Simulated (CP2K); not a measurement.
# CH3BClFO (SMILES OC(F)BCl): PBE/DZVP-MOLOPT-SR-GTH (core potential)

What is the vertical ionisation energy of CH3BClFO at PBE/DZVP-MOLOPT-SR-GTH (core potential)? 

The calculation is run with CP2K 2026.2.

1 further run of the same task is left out (set aside as unsound or not needed).

## Step 1: The system as given

The species is CH3BClFO (8 atoms), meant as a singlet with charge 0. SMILES: `OC(F)BCl`. The shape is that of a PBE0-D4/def2-TZVP optimisation. This is one conformer, not always the lowest.

Bond lengths: O1–C2 1.377 Å, C2–F3 1.399 Å, C2–B4 1.589 Å, B4–Cl5 1.732 Å, O1–H6 0.962 Å, C2–H7 1.097 Å, B4–H8 1.189 Å. Angles: O1–C2–F3 110.4°, O1–C2–B4 107.3°, F3–C2–B4 107.0°, C2–B4–Cl5 119.9°, O1–C2–H7 112.0°, F3–C2–H7 105.2°, B4–C2–H7 114.8°, C2–O1–H6 109.9°, C2–B4–H8 120.8°, Cl5–B4–H8 119.3°.

## Step 2: The energy at PBE/DZVP-MOLOPT-SR-GTH (core potential)

molecule.xyz

```xyz
8

O     -0.045500     0.346900     1.395700
C      0.458900     0.058800     0.147300
F      1.315100    -1.045400     0.209200
B     -0.767200    -0.356700    -0.774700
Cl    -1.105700     0.541100    -2.217200
H      0.620500     0.802400     1.920200
H      1.073200     0.877500    -0.246600
H     -1.457200    -1.281600    -0.489900
```

molecule.inp

```
&GLOBAL
   PROJECT_NAME molecule
   RUN_TYPE ENERGY
   PRINT_LEVEL MEDIUM
&END GLOBAL

&FORCE_EVAL
   METHOD QS
   &DFT
      BASIS_SET_FILE_NAME BASIS_MOLOPT
      POTENTIAL_FILE_NAME GTH_POTENTIALS
      ! Quickstep
      &QS
         METHOD GPW
         EPS_DEFAULT 1.0E-10
      &END QS
      &MGRID
         CUTOFF 400
         REL_CUTOFF 50
         NGRIDS 4
      &END MGRID
      ! cluster boundary conditions
      &POISSON
         PERIODIC NONE
         POISSON_SOLVER MULTIPOLE
      &END POISSON
      ! SCF settings
      &SCF
         SCF_GUESS ATOMIC
         EPS_SCF 1.0E-06
         MAX_SCF 100
         ADDED_MOS 5
         &DIAGONALIZATION
            ALGORITHM STANDARD
         &END DIAGONALIZATION
         &MIXING
            METHOD PULAY_MIXING
            ALPHA 0.2
            NBUFFER 8
         &END MIXING
      &END SCF
      ! functional
      &XC
         &XC_FUNCTIONAL PBE
         &END XC_FUNCTIONAL
      &END XC
      ! extra output
      &PRINT
         &MOMENTS
            PERIODIC F
            REFERENCE COM
            MAX_MOMENT 1
         &END MOMENTS
         &MO ON
            ENERGIES T
            OCCUPATION_NUMBERS T
            NDIGITS 6
            &EACH
               QS_SCF 0
            &END EACH
            ADD_LAST NUMERIC
         &END MO
         &HIRSHFELD OFF
         &END HIRSHFELD
      &END PRINT
   &END DFT
   ! structure
   &SUBSYS
      ! vacuum box
      &CELL
         ABC 9.8 9.2 11.1
         PERIODIC NONE
      &END CELL
      &TOPOLOGY
         COORD_FILE_NAME molecule.xyz
         COORD_FILE_FORMAT XYZ
         &CENTER_COORDINATES
         &END CENTER_COORDINATES
      &END TOPOLOGY
      &KIND O
         BASIS_SET DZVP-MOLOPT-SR-GTH-q6
         POTENTIAL GTH-PBE-q6
      &END KIND
      &KIND C
         BASIS_SET DZVP-MOLOPT-SR-GTH-q4
         POTENTIAL GTH-PBE-q4
      &END KIND
      &KIND F
         BASIS_SET DZVP-MOLOPT-SR-GTH-q7
         POTENTIAL GTH-PBE-q7
      &END KIND
      &KIND B
         BASIS_SET DZVP-MOLOPT-SR-GTH-q3
         POTENTIAL GTH-PBE-q3
      &END KIND
      &KIND Cl
         BASIS_SET DZVP-MOLOPT-SR-GTH-q7
         POTENTIAL GTH-PBE-q7
      &END KIND
      &KIND H
         BASIS_SET DZVP-MOLOPT-SR-GTH-q1
         POTENTIAL GTH-PBE-q1
      &END KIND
   &END SUBSYS
&END FORCE_EVAL
```

Run with:

```sh
OMP_NUM_THREADS=1 cp2k.psmp -i molecule.inp > molecule.out 2>&1
```

What it wrote:

```text
CP2K| version string:                                       CP2K version 2026.2
[...]
 GLOBAL| Method name                                                        CP2K
[...]
 GLOBAL| Run type                                                         ENERGY
[...]
 DFT| Spin restricted Kohn-Sham (RKS) calculation                            RKS
 DFT| Multiplicity                                                             1
[...]
 DFT| Charge                                                                   0
[...]
 FUNCTIONAL| PBE:
 QS| Method:                                                                 GPW
[...]
 QS| Density cutoff [a.u.]:                                                200.0
[...]
 QS| Relative density cutoff [a.u.]:                                        25.0
[...]
                             - Atoms:                                          8
[...]
                             - Spherical basis functions:                     80
[...]
 Number of electrons:                                                         30
[...]
     1 NoMix/Diag. 0.20E+00    1.2     1.26463171       -65.1941283447 -6.52E+01
[...]
    18 Pulay/Diag. 0.20E+00    1.4     0.00000091       -65.5535358755 -5.69E-06
  *** SCF run converged in    18 steps ***
[...]
  Overlap energy of the core charge distribution:               0.00000229696493
  Self energy of the core charge distribution:               -163.17827638579604
  Core Hamiltonian energy:                                     45.50986461531026
  Hartree energy:                                              67.08548882417824
  Exchange-correlation energy:                                -14.97061522614277
  Total energy:                                               -65.55353587548538
[...]
                     Mulliken Population Analysis
 #  Atom  Element  Kind  Atomic population                           Net charge
       1     O        1          6.174281                             -0.174281
       2     C        2          3.984696                              0.015304
       3     F        3          7.188901                             -0.188901
       4     B        4          2.923026                              0.076974
       5     Cl       5          7.054847                             -0.054847
       6     H        6          0.844222                              0.155778
       7     H        6          0.907183                              0.092817
       8     H        6          0.922844                              0.077156
 # Total charge                             30.000000                 -0.000000
[...]
  Dipole moment [Debye]
    X=  0.4987805E+00 Y=  0.1644532E+01 Z=  0.3033610E+00  Total=      1.7450778
 ENERGY| Total FORCE_EVAL ( QS ) energy [hartree]            -65.553535875485380
[...]
```

Run time: 26 s. Hardware: 1 thread of Arm Neoverse V1, shared host; peak memory 1.3 GiB.

## Step 3: The doublet cation

job.inp

```
&GLOBAL
 PROJECT job
 RUN_TYPE ENERGY
 PRINT_LEVEL MEDIUM
&END GLOBAL

&FORCE_EVAL
 METHOD QS
 &DFT
  BASIS_SET_FILE_NAME BASIS_MOLOPT
  POTENTIAL_FILE_NAME GTH_POTENTIALS
  CHARGE 1
  MULTIPLICITY 2
  UKS T
  &QS
   METHOD GPW
   EPS_DEFAULT 1.0E-10
  &END QS
  # real-space grids
  &MGRID
   CUTOFF 400
   REL_CUTOFF 50
   NGRIDS 4
  &END MGRID
  &POISSON
   PERIODIC NONE
   POISSON_SOLVER MULTIPOLE
  &END POISSON
  &SCF
   SCF_GUESS ATOMIC
   EPS_SCF 1.0E-05
   MAX_SCF 40
   &OT
    MINIMIZER DIIS
    PRECONDITIONER FULL_ALL
   &END OT
   &OUTER_SCF
    EPS_SCF 1.0E-05
    MAX_SCF 2
   &END OUTER_SCF
  &END SCF
  # exchange and correlation
  &XC
   &XC_FUNCTIONAL PBE
   &END XC_FUNCTIONAL
  &END XC
  # extra output
  &PRINT
   &MOMENTS
    PERIODIC F
    REFERENCE COM
    MAX_MOMENT 1
   &END MOMENTS
   &MO_CUBES
    NLUMO 2
    NHOMO -1
    WRITE_CUBE F
   &END MO_CUBES
   &HIRSHFELD OFF
   &END HIRSHFELD
  &END PRINT
 &END DFT
 # structure
 &SUBSYS
  &CELL
   ABC 9.8 9.2 11.1
   PERIODIC NONE
  &END CELL
  &COORD
   O     -0.045500     0.346900     1.395700
   C      0.458900     0.058800     0.147300
   F      1.315100    -1.045400     0.209200
   B     -0.767200    -0.356700    -0.774700
   Cl    -1.105700     0.541100    -2.217200
   H      0.620500     0.802400     1.920200
   H      1.073200     0.877500    -0.246600
   H     -1.457200    -1.281600    -0.489900
  &END COORD
  &TOPOLOGY
   &CENTER_COORDINATES
   &END CENTER_COORDINATES
  &END TOPOLOGY
  &KIND O
   BASIS_SET DZVP-MOLOPT-SR-GTH-q6
   POTENTIAL GTH-PBE-q6
  &END KIND
  &KIND C
   BASIS_SET DZVP-MOLOPT-SR-GTH-q4
   POTENTIAL GTH-PBE-q4
  &END KIND
  &KIND F
   BASIS_SET DZVP-MOLOPT-SR-GTH-q7
   POTENTIAL GTH-PBE-q7
  &END KIND
  &KIND B
   BASIS_SET DZVP-MOLOPT-SR-GTH-q3
   POTENTIAL GTH-PBE-q3
  &END KIND
  &KIND Cl
   BASIS_SET DZVP-MOLOPT-SR-GTH-q7
   POTENTIAL GTH-PBE-q7
  &END KIND
  &KIND H
   BASIS_SET DZVP-MOLOPT-SR-GTH-q1
   POTENTIAL GTH-PBE-q1
  &END KIND
 &END SUBSYS
&END FORCE_EVAL
```

Run with:

```sh
OMP_NUM_THREADS=1 cp2k.psmp -i job.inp > job.out 2>&1
```

What it wrote:

```text
CP2K| version string:                                       CP2K version 2026.2
[...]
 GLOBAL| Method name                                                        CP2K
[...]
 GLOBAL| Run type                                                         ENERGY
[...]
 DFT| Spin unrestricted (spin-polarized) Kohn-Sham calculation               UKS
 DFT| Multiplicity                                                             2
[...]
 DFT| Charge                                                                   1
[...]
 FUNCTIONAL| PBE:
 QS| Method:                                                                 GPW
[...]
 QS| Density cutoff [a.u.]:                                                200.0
[...]
 QS| Relative density cutoff [a.u.]:                                        25.0
[...]
                             - Atoms:                                          8
[...]
                             - Spherical basis functions:                     80
[...]
 Number of electrons:                                                         15
[...]
     1 OT DIIS     0.15E+00    2.0     0.11788779       -61.3828761327 -6.14E+01
[...]
    14 OT DIIS     0.15E+00    2.1     0.00000801       -65.1745231630 -5.28E-08
  *** SCF run converged in    14 steps ***
[...]
  Overlap energy of the core charge distribution:               0.00000229696493
  Self energy of the core charge distribution:               -163.17827638579604
  Core Hamiltonian energy:                                     45.00246360942702
  Hartree energy:                                              67.58031460379783
  Exchange-correlation energy:                                -14.57902728741837
  Total energy:                                               -65.17452316302462
[...]
                     Mulliken Population Analysis
 #  Atom  Element  Kind  Atomic population (alpha,beta) Net charge  Spin moment
       1     O        1         3.063737     2.989121    -0.052857     0.074616
       2     C        2         2.053048     1.890583     0.056369     0.162465
       3     F        3         3.586754     3.433245    -0.019999     0.153509
       4     B        4         1.410233     1.321226     0.268541     0.089007
       5     Cl       5         3.532927     3.187882     0.279191     0.345045
       6     H        6         0.406118     0.388569     0.205313     0.017549
       7     H        6         0.463536     0.394564     0.141900     0.068973
       8     H        6         0.483648     0.394812     0.121541     0.088836
 # Total charge and spin       15.000000    14.000000     1.000000     1.000000
[...]
  Dipole moment [Debye]
    X=  0.5965964E-01 Y=  0.1624576E+01 Z=  0.1143184E+00  Total=      1.6296857
[...]
 HOMO - LUMO gap [eV] :    0.317829
 ENERGY| Total FORCE_EVAL ( QS ) energy [hartree]            -65.174523163024617
[...]
```

Wall time 2 min (1 thread of Arm Neoverse V1, shared host); peak memory 1 GiB.

## Step 4: Results

At PBE/DZVP-MOLOPT-SR-GTH (core potential):

| quantity | value |
| --- | --- |
| singlet CH3BClFO: total energy | -65.55354 Eh |
| singlet CH3BClFO: dipole moment | 1.75 D |
| singlet CH3BClFO: HOMO energy | -7.06 eV |
| singlet CH3BClFO: LUMO energy | -2.72 eV |
| singlet CH3BClFO: HOMO–LUMO gap | 4.34 eV |
| doublet cation: total energy | -65.17452 Eh |
| doublet cation: HOMO energy (highest over α and β) | -13.87 eV |
| doublet cation: LUMO energy (lowest over α and β) | -13.55 eV |
| doublet cation: ⟨S²⟩ | 0.751 |
| vertical ionisation energy (to the doublet cation) | 10.313 eV |

Removing an electron at fixed nuclei costs 10.31 eV (995 kJ/mol). −ε(HOMO) before ionisation, 7.06 eV, is 3.25 eV below this ionisation energy.
